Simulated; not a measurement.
# HfS2: the cost of one run

Method: DFT PBE+D3(BJ), scalar-relativistic, plane waves, PAW.

## Step 1: The system as given

Symmetry: P-3m1, No. 164, trigonal system. Conventional cell: a = 3.784 Å, b = 3.784 Å, c = 21.209 Å, α = 90.00°, β = 90.00°, γ = 120.00°. Around Hf (site symmetry -3m) lie 6 S at 2.71 Å. S (site symmetry 3m) is surrounded by 3 Hf at 2.71 Å.

As a file:

```
CELL_PARAMETERS angstrom
3.78359 0.00000 0.00000
-1.89179 3.27668 0.00000
0.00000 0.00000 21.20909
ATOMIC_POSITIONS crystal
Hf 0.00000 0.00000 0.50000
S 0.33333 0.66667 0.57565
S 0.66667 0.33333 0.42435
```

Free-standing sheet.

## Step 2: Relaxing the sheet and its cell in the plane

Contents of input.yaml:

```yaml
crystal:
  lattice:
    - [3.783588, 0.0, 0.0]
    - [-1.891794, 3.27668333, 0.0]
    - [0.0, 0.0, 21.2090921442]
  atoms:
    - { symbol: Hf, position: [0.0, 0.0, 0.5] }
    - { symbol: S, position: [0.33333333, 0.66666667, 0.5756536895] }
    - { symbol: S, position: [0.66666667, 0.33333333, 0.4243463105] }
basis:
  ecutwfc: 420.0
  fft_grid_basis: typed
kpoints:
  mp_grid: { grid: [12, 12, 1] }
hamiltonian:
  xc: pbe
  dispersion: d3bj
  pseudopotentials: { kind: paw }
scf:
  occupations: { method: gaussian, width: 0.05 }
output:
  forces: true
  eigenvalues: true
  stress: true
efield:
  axis: 3
  dipole_correction: true
  ramp_width: 0.04
relax:
  adjacent_minimum: "off"
  f_tol: 0.02
  max_steps: 60
  cell: { fix: [c, alpha, beta], stress_tol: 0.05 }
```

Run with:

```bash
> dft run input.yaml --threads 4 --pin off --max-ram 8847MiB --backend cpu --events-out ev --progress --plain --runs-dir out
```

What time and memory should one allow on 4 threads of Arm Neoverse V2, shared host?

About 17 s, with a peak of 0.56 GiB.
